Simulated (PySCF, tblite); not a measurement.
# C₄H₁₀AlFS₂: geometry, infrared bands and NMR shifts

Aim: predict the infrared bands and NMR shifts of C₄H₁₀AlFS₂ (`CC(=S)C[S@+]([AlH3-])CF`).

The runs use tblite 0.8.0 and PySCF 2.14.0, with density-fitted response routines of our own; the level of theory stands in each step. All values are computed, except where a source is named. Atoms are numbered from 0 throughout.

**1. The starting structure**

18 atoms, charge 0, multiplicity 1; geometry from: force field or distance geometry start.

Bonds of the start (Å): C0–C1 1.52, C1–S2 1.42, C1–C3 1.50, C3–S4 1.79, S4–Al5 2.23, S4–C6 1.78, C6–F7 1.37, C0–H8 1.11, C0–H9 1.11, C0–H10 1.12, C3–H11 1.11, C3–H12 1.13, Al5–H13 1.60, Al5–H14 1.59, Al5–H15 1.61, C6–H16 1.11, C6–H17 1.12.

**2. Relaxing the molecule with GFN2-xTB**

Job settings and geometry (Å):

```
{"job": {"kind": "relax", "xc": "GFN2-xTB", "basis": "xTB"}, "charge": 0, "multiplicity": 1}
C      2.144800     1.450600     0.513400
C      1.360800     1.052300    -0.722400
S      1.243000     1.977600    -1.799100
C      0.773000    -0.328100    -0.836900
S     -1.002800    -0.283400    -0.639400
Al    -1.558600     0.354800     1.419400
C     -1.690400    -1.885100    -0.975500
F     -1.408000    -2.250300    -2.270400
H      3.192300     1.688600     0.245800
H      2.141700     0.638500     1.273600
H      1.663400     2.344500     0.978500
H      1.027500    -0.787500    -1.810600
H      1.178700    -1.004100    -0.033600
H     -1.185800     1.898200     1.607100
H     -3.121700     0.141000     1.649700
H     -0.728700    -0.512900     2.486900
H     -2.789100    -1.852500    -0.821800
H     -1.248800    -2.636000    -0.276400
```

Command:

```bash
OMP_NUM_THREADS=1 python probes_run.py task.json out
```

One launch serves the whole session: the jobs run in the order shown.

Standard output:

```text
step      E/eV     max force
  0    -703.67175   14.973
  1    -704.66060    6.333
  2    -705.20436    3.676
  3    -705.51127    3.007
  4    -705.60911    0.956
  5    -705.66198    0.603
  6    -705.71172    0.400
  7    -705.72230    0.280
  8    -705.73622    0.242
  9    -705.74446    0.239
 10    -705.75157    0.195
 11    -705.75691    0.189
 12    -705.76406    0.239
 13    -705.77284    0.326
 14    -705.78339    0.381
 15    -705.79384    0.328
 16    -705.80270    0.207
 17    -705.80909    0.191
 18    -705.81413    0.245
 19    -705.81945    0.250
 20    -705.82500    0.158
 21    -705.83000    0.197
 22    -705.83489    0.227
 23    -705.84079    0.318
 24    -705.84807    0.303
 25    -705.85580    0.228
 26    -705.86230    0.228
 27    -705.86729    0.207
 28    -705.87229    0.226
 29    -705.87756    0.158
 30    -705.88200    0.138
 31    -705.88524    0.115
 32    -705.88765    0.148
 33    -705.89011    0.134
 34    -705.89302    0.120
 35    -705.89599    0.124
 36    -705.89869    0.152
 37    -705.90124    0.154
 38    -705.90403    0.116
 39    -705.90749    0.143
 40    -705.91133    0.155
 41    -705.91456    0.144
 42    -705.91681    0.114
 43    -705.91857    0.107
 44    -705.92050    0.118
 45    -705.92366    0.131
 46    -705.92672    0.130
 47    -705.92947    0.112
 48    -705.93221    0.148
 49    -705.93537    0.148
 50    -705.93922    0.176
 51    -705.94358    0.173
 52    -705.94797    0.190
 53    -705.95196    0.219
 54    -705.95519    0.159
 55    -705.95725    0.111
 56    -705.95827    0.105
 57    -705.95943    0.113
 58    -705.96084    0.108
 59    -705.96473    0.165
 60    -705.96798    0.184
 61    -705.97244    0.147
 62    -705.97649    0.170
 63    -705.98070    0.133
 64    -705.98352    0.128
 65    -705.98620    0.138
 66    -705.98919    0.119
 67    -705.99168    0.140
 68    -705.99345    0.107
 69    -705.99487    0.099
 70    -705.99691    0.094
 71    -705.99877    0.104
 72    -706.00111    0.102
 73    -706.00271    0.103
 74    -706.00419    0.105
 75    -706.00608    0.090
 76    -706.00881    0.170
 77    -706.01172    0.202
 78    -706.01400    0.167
 79    -706.01576    0.096
 80    -706.01742    0.095
 81    -706.01912    0.109
 82    -706.02036    0.201
 83    -706.02192    0.152
 84    -706.02327    0.094
 85    -706.02531    0.070
 86    -706.02609    0.061
 87    -706.02692    0.047
 88    -706.02752    0.062
 89    -706.02853    0.067
 90    -706.02981    0.097
 91    -706.03123    0.101
 92    -706.03239    0.108
 93    -706.03329    0.108
 94    -706.03434    0.074
 95    -706.03556    0.090
 96    -706.03636    0.071
 97    -706.03698    0.065
 98    -706.03769    0.059
 99    -706.03866    0.089
100    -706.04012    0.123
101    -706.04239    0.126
102    -706.04552    0.109
103    -706.04858    0.111
104    -706.05065    0.184
105    -706.05127    0.226
106    -706.05375    0.099
107    -706.05509    0.119
108    -706.05664    0.137
109    -706.05786    0.103
110    -706.05902    0.094
111    -706.06039    0.076
112    -706.06156    0.060
113    -706.06246    0.050
114    -706.06293    0.069
115    -706.06322    0.077
116    -706.06370    0.050
117    -706.06416    0.041
118    -706.06461    0.055
119    -706.06526    0.072
120    -706.06618    0.071
121    -706.06718    0.059
122    -706.06789    0.103
123    -706.06836    0.049
124    -706.06885    0.047
125    -706.06937    0.043
126    -706.06986    0.048
127    -706.07052    0.051
128    -706.07119    0.058
129    -706.07201    0.066
130    -706.07303    0.085
131    -706.07413    0.087
132    -706.07510    0.083
133    -706.07570    0.051
134    -706.07607    0.052
135    -706.07637    0.041
136    -706.07669    0.039
137    -706.07704    0.043
138    -706.07735    0.037
139    -706.07757    0.034
140    -706.07770    0.025
141    -706.07779    0.019
142    -706.07786    0.020
143    -706.07791    0.019
144    -706.07797    0.016
145    -706.07805    0.018
146    -706.07815    0.019
147    -706.07827    0.024
148    -706.07840    0.030
149    -706.07854    0.030
150    -706.07870    0.033
151    -706.07888    0.036
152    -706.07904    0.028
153    -706.07913    0.019
154    -706.07918    0.016
155    -706.07923    0.014
156    -706.07928    0.012
157    -706.07932    0.014
158    -706.07934    0.012
159    -706.07936    0.010
```

Along the way: (not every step is listed)

| step | energy from step 0 (eV) | largest force (eV/Å) |
| --- | --- | --- |
| 0 | 0.0000 | 14.9735 |
| 1 | -0.9889 | 6.3332 |
| 2 | -1.5326 | 3.6755 |
| 3 | -1.8395 | 3.0070 |
| 4 | -1.9374 | 0.9563 |
| 5 | -1.9902 | 0.6033 |
| 6 | -2.0400 | 0.3999 |
| 7 | -2.0506 | 0.2800 |
| 8 | -2.0645 | 0.2416 |
| 22 | -2.1631 | 0.2270 |
| 36 | -2.2269 | 0.1517 |
| 50 | -2.2675 | 0.1758 |
| 64 | -2.3118 | 0.1275 |
| 78 | -2.3423 | 0.1674 |
| 92 | -2.3606 | 0.1078 |
| 106 | -2.3820 | 0.0990 |
| 120 | -2.3944 | 0.0715 |
| 134 | -2.4043 | 0.0516 |
| 148 | -2.4067 | 0.0298 |
| 154 | -2.4074 | 0.0162 |
| 155 | -2.4075 | 0.0145 |
| 156 | -2.4075 | 0.0121 |
| 157 | -2.4076 | 0.0136 |
| 158 | -2.4076 | 0.0122 |
| 159 | -2.4076 | 0.0102 |

Close pairs (by a distance rule), those that changed most:

| bond | before (Å) | after (Å) | change (Å) |
| --- | --- | --- | --- |
| S4–Al5 | 2.226 | 2.481 | +0.255 |
| C1–S2 | 1.425 | 1.623 | +0.199 |
| C3–S4 | 1.787 | 1.843 | +0.056 |
| Al5–H13 | 1.599 | 1.555 | -0.044 |
| S4–C6 | 1.775 | 1.815 | +0.040 |
| C0–C1 | 1.517 | 1.480 | -0.036 |
| C3–H12 | 1.126 | 1.097 | -0.029 |
| Al5–H14 | 1.594 | 1.569 | -0.026 |

The final coordinates are the input of the step that follows.

**3. Infrared spectrum with GFN2-xTB**

Job settings and geometry (Å):

```
{"job": {"kind": "ir", "xc": "GFN2-xTB", "basis": "xTB"}, "charge": 0, "multiplicity": 1}
C      1.593501     1.586793     0.444514
C      1.692493     0.812364    -0.813374
S      2.813505     1.106782    -1.949759
C      0.731473    -0.310152    -0.996273
S     -1.019180     0.198019    -0.724269
Al    -1.180312     0.040446     1.746914
C     -1.755202    -1.460282    -0.784194
F     -1.392310    -2.104504    -1.917634
H      2.490372     2.177684     0.609636
H      1.411171     0.922509     1.296818
H      0.737436     2.265591     0.383795
H      0.791283    -0.722062    -2.003930
H      0.940724    -1.091337    -0.255596
H     -0.999699     1.548706     2.080782
H     -2.622172    -0.577354     1.731860
H      0.013295    -0.991486     1.847049
H     -2.840809    -1.340781    -0.784360
H     -1.414327    -2.054617     0.076364
```

Standard output:

```text
mode    cm-1     km/mol
  1      39.2      2.26
  2      73.4      1.43
  3      86.0      3.50
  4     119.5      0.52
  5     137.1      1.76
  6     163.1      5.90
  7     179.2      2.85
  8     207.6      1.42
  9     264.0      6.66
 10     275.6      1.67
 11     324.3      8.58
 12     367.5      4.89
 13     388.3      2.38
 14     442.7      0.52
 15     491.7     11.92
 16     530.5     19.26
 17     693.2     41.80
 18     701.8     16.55
 19     758.0    289.98
 20     777.1    490.68
 21     781.3     29.92
 22     804.2    448.61
 23     848.8      2.83
 24     886.1      6.90
 25     967.4      7.51
 26     984.2      0.91
 27    1056.5    113.53
 28    1082.5     14.47
 29    1174.1      4.52
 30    1198.1     26.63
 31    1212.3     48.51
 32    1236.0      9.66
 33    1286.8     90.51
 34    1364.2     35.83
 35    1378.9      2.51
 36    1395.8     14.26
 37    1425.9     17.47
 38    1428.3     16.42
 39    1604.7    236.75
 40    1680.5    253.81
 41    1733.3    270.49
 42    2857.4      9.37
 43    2890.2      4.20
 44    2923.9      4.03
 45    2954.7      8.26
 46    2978.3      3.71
 47    2998.0      2.08
 48    3055.2      7.44
```

The strongest bands and the atoms that carry them (share of the mass-weighted mode):

| cm⁻¹ | km/mol | atoms |
| --- | --- | --- |
| 758 | 290.0 | H15 43 %, H13 38 % |
| 777 | 490.7 | H15 50 %, H14 36 % |
| 804 | 448.6 | H14 44 %, H13 39 % |
| 1056 | 113.5 | C6 55 %, F7 40 % |
| 1287 | 90.5 | C1 54 %, H11 19 % |
| 1605 | 236.8 | H15 96 % |
| 1680 | 253.8 | H14 96 % |
| 1733 | 270.5 | H13 95 % |

**4. NMR shieldings: PBE0/pcSseg-1**

Same as in step 3 but for these lines:

```diff
@@ -1,2 +1,2 @@
-{"job": {"kind": "ir", "xc": "GFN2-xTB", "basis": "xTB"}, "charge": 0, "multiplicity": 1}
+{"job": {"kind": "nmr", "xc": "PBE0", "basis": "pcSseg-1"}, "charge": 0, "multiplicity": 1}
 C      1.593501     1.586793     0.444514
```

Method: GIAO PBE0/pcSseg-1 NMR shielding, non-relativistic, gas phase.

Standard output:

```text
coarse grid: 16504 points
cycle   1  E = -1296.1618451950  dE =  7.581e-01  |g| = 5.593e-01  |ddm| = 3.864e+00
cycle   2  E = -1296.0659314821  dE =  9.591e-02  |g| = 8.871e-01  |ddm| = 1.313e+00
cycle   3  E = -1296.2269258384  dE = -1.610e-01  |g| = 1.545e-01  |ddm| = 9.616e-01
cycle   4  E = -1296.2319265709  dE = -5.001e-03  |g| = 7.610e-02  |ddm| = 2.375e-01
cycle   5  E = -1296.2333964299  dE = -1.470e-03  |g| = 1.468e-02  |ddm| = 9.321e-02
cycle   6  E = -1296.2334379956  dE = -4.157e-05  |g| = 3.714e-03  |ddm| = 1.479e-02
cycle   7  E = -1296.2334409702  dE = -2.975e-06  |g| = 7.161e-04  |ddm| = 4.066e-03
final grid: 145544 points
cycle   8  E = -1296.2921065086  dE = -4.979e-05  |g| = 1.103e-02  |ddm| = 4.575e-02
cycle   9  E = -1296.2920373023  dE =  6.921e-05  |g| = 1.941e-02  |ddm| = 2.917e-02
cycle  10  E = -1296.2921339786  dE = -9.668e-05  |g| = 3.153e-03  |ddm| = 2.312e-02
cycle  11  E = -1296.2921365952  dE = -2.617e-06  |g| = 3.990e-04  |ddm| = 3.665e-03
cycle  12  E = -1296.2921366271  dE = -3.189e-08  |g| = 1.427e-04  |ddm| = 5.029e-04
cycle  13  E = -1296.2921366308  dE = -3.690e-09  |g| = 4.572e-05  |ddm| = 1.374e-04
cycle  14  E = -1296.2921366313  dE = -4.607e-10  |g| = 9.757e-06  |ddm| = 5.702e-05
converged SCF energy = -1296.2921366313

GIAO shielding tensors (ppm)
atom      isotropic    diamagn.    paramagn.     s11        s22        s33       span
  0 C      138.790     249.569    -110.779    113.661    133.007    169.704     56.043
  1 C      -77.961     258.707    -336.668   -254.445   -121.743    142.305    396.750
  2 S     -595.455    1055.242   -1650.697  -1911.201   -410.276    535.112   2446.313
  3 C      125.341     254.932    -129.591    113.920    125.583    136.519     22.599
  4 S      509.819    1059.182    -549.363    370.311    473.341    685.807    315.496
  5 Al     404.812     795.275    -390.464    384.080    413.222    417.133     33.052
  6 C       92.857     247.052    -154.195     49.862     84.290    144.418     94.556
  7 F      389.295     472.781     -83.486    321.447    390.672    455.768    134.321
  8 H       28.173      28.943      -0.771     24.303     28.079     32.135      7.832
  9 H       27.633      30.154      -2.521     22.965     29.461     30.471      7.506
 10 H       28.601      29.853      -1.252     24.569     30.016     31.218      6.649
 11 H       27.060      32.394      -5.334     21.182     26.628     33.371     12.189
 12 H       27.507      32.258      -4.752     25.476     26.748     30.296      4.820
 13 H       27.285      29.561      -2.276     23.955     26.293     31.608      7.652
 14 H       27.837      29.921      -2.084     24.102     27.147     32.263      8.160
 15 H       27.413      30.284      -2.871     24.894     26.994     30.350      5.456
 16 H       25.872      29.070      -3.198     20.718     26.306     30.591      9.873
 17 H       25.826      29.532      -3.706     19.754     28.250     29.475      9.721
```

It took 78 s on 1 thread of Arm Neoverse N1, shared host; peak memory 0.92 GiB.

The references, computed at this level on geometries of the same kind, shield at (ppm): 1H TMS 31.72, 13C TMS 186.9, 19F CFCl3 170.9, 33S CS2 504, 27Al AlH4- 490.0. Their shielding less the atom's gives the shift. The references are single molecules in the gas phase, so shifts against H2O, NH3, PH3, H3PO4 or CFCl3 are not on the usual liquid scales and can be off by tens of ppm. Shifts against hydride references such as AlH4− lie on their own scale. Atoms listed in one row are averaged.

| atoms | environment | σ (ppm) | δ (ppm) |
| --- | --- | --- | --- |
| C1 | thiocarbonyl carbon | -78.0 | 264.9 |
| C6 | sp3 CH2 bonded to F and S | 92.9 | 94.1 |
| C3 | sp3 CH2 bonded to S | 125.3 | 61.6 |
| C0 | methyl carbon | 138.8 | 48.1 |
| H17 | hydrogen on an sp3 CH2 bonded to F and S | 25.83 | 5.89 |
| H16 | hydrogen on an sp3 CH2 bonded to F and S | 25.87 | 5.85 |
| H11 | hydrogen on an sp3 CH2 bonded to S | 27.06 | 4.66 |
| H12 | hydrogen on an sp3 CH2 bonded to S | 27.51 | 4.21 |
| H13, H14, H15 | hydrogen on an aluminium bonded to S | 27.51 | 4.21 |
| H8, H9, H10 | hydrogen on a methyl carbon | 28.14 | 3.58 |
| S2 | thione sulfur | -595 | 1099 |
| S4 | sulfur bonded to 2 C, Al | 510 | -6 |
| Al5 | aluminium bonded to S, 3 H | 404.8 | 85.2 |
| F7 | fluorine on an sp3 carbon | 389.3 | -218.3 |

Charges from the same density, by scheme (e):

| atoms | Mulliken | IAO | Hirshfeld | ESP fit |
| --- | --- | --- | --- | --- |
| C0 | -0.18 | -0.43 | -0.12 | -0.28 |
| C1 | -0.39 | -0.02 | 0.05 | 0.14 |
| S2 | 0.00 | -0.05 | -0.09 | -0.18 |
| C3 | -0.22 | -0.34 | -0.07 | -0.06 |
| S4 | -0.06 | 0.26 | 0.16 | -0.11 |
| Al5 | 0.58 | 0.36 | 0.29 | 0.77 |
| C6 | 0.08 | -0.03 | 0.04 | 0.10 |
| F7 | -0.30 | -0.29 | -0.09 | -0.19 |

Mayer bond orders: C0–C1 1.01, C1–S2 1.94, C1–C3 0.99, C3–S4 0.91, S4–Al5 0.32, S4–C6 0.96, C6–F7 0.90.

**5. What came out**

| quantity | value |
| --- | --- |
| strongest single infrared mode (GFN2-xTB) | 777 cm⁻¹, 491 km/mol |
| zero-point energy (GFN2-xTB) | 76.1 kcal/mol |
| 13C shifts against TMS (PBE0/pcSseg-1) | 264.9, 94.1, 61.6, 48.1 ppm |
| 1H shifts against TMS (PBE0/pcSseg-1, means over atoms taken as alike) | 5.89, 5.85, 4.66, 4.21, 4.21, 3.58 ppm |
| 33S shifts against CS2 (PBE0/pcSseg-1) | 1099, -6 ppm |
| 27Al shifts against AlH4- (PBE0/pcSseg-1) | 85.2 ppm |
| 19F shifts against CFCl3 (PBE0/pcSseg-1) | -218.3 ppm |

**Reading.** Relaxing lowered the energy by 2.408 eV in 159 steps; the close pair that moved most is S4–Al5, from 2.226 to 2.481 Å. No mode is imaginary among the 48: a minimum at this level. The strongest single mode, at 777 cm⁻¹, moves mainly H15 and H14. Unscaled tight-binding wavenumbers are off by several per cent, some by more. Its intensities can rank the bands wrongly. C1 (thiocarbonyl carbon) lies farthest downfield among carbon, at 264.9 ppm; low-lying n→π* states of the double bond to the heteroatom give a large paramagnetic term (-337 ppm). At PBE0/pcSseg-1: The largest span, 2446 ppm, is at S2, where the paramagnetic term is -1651 ppm.
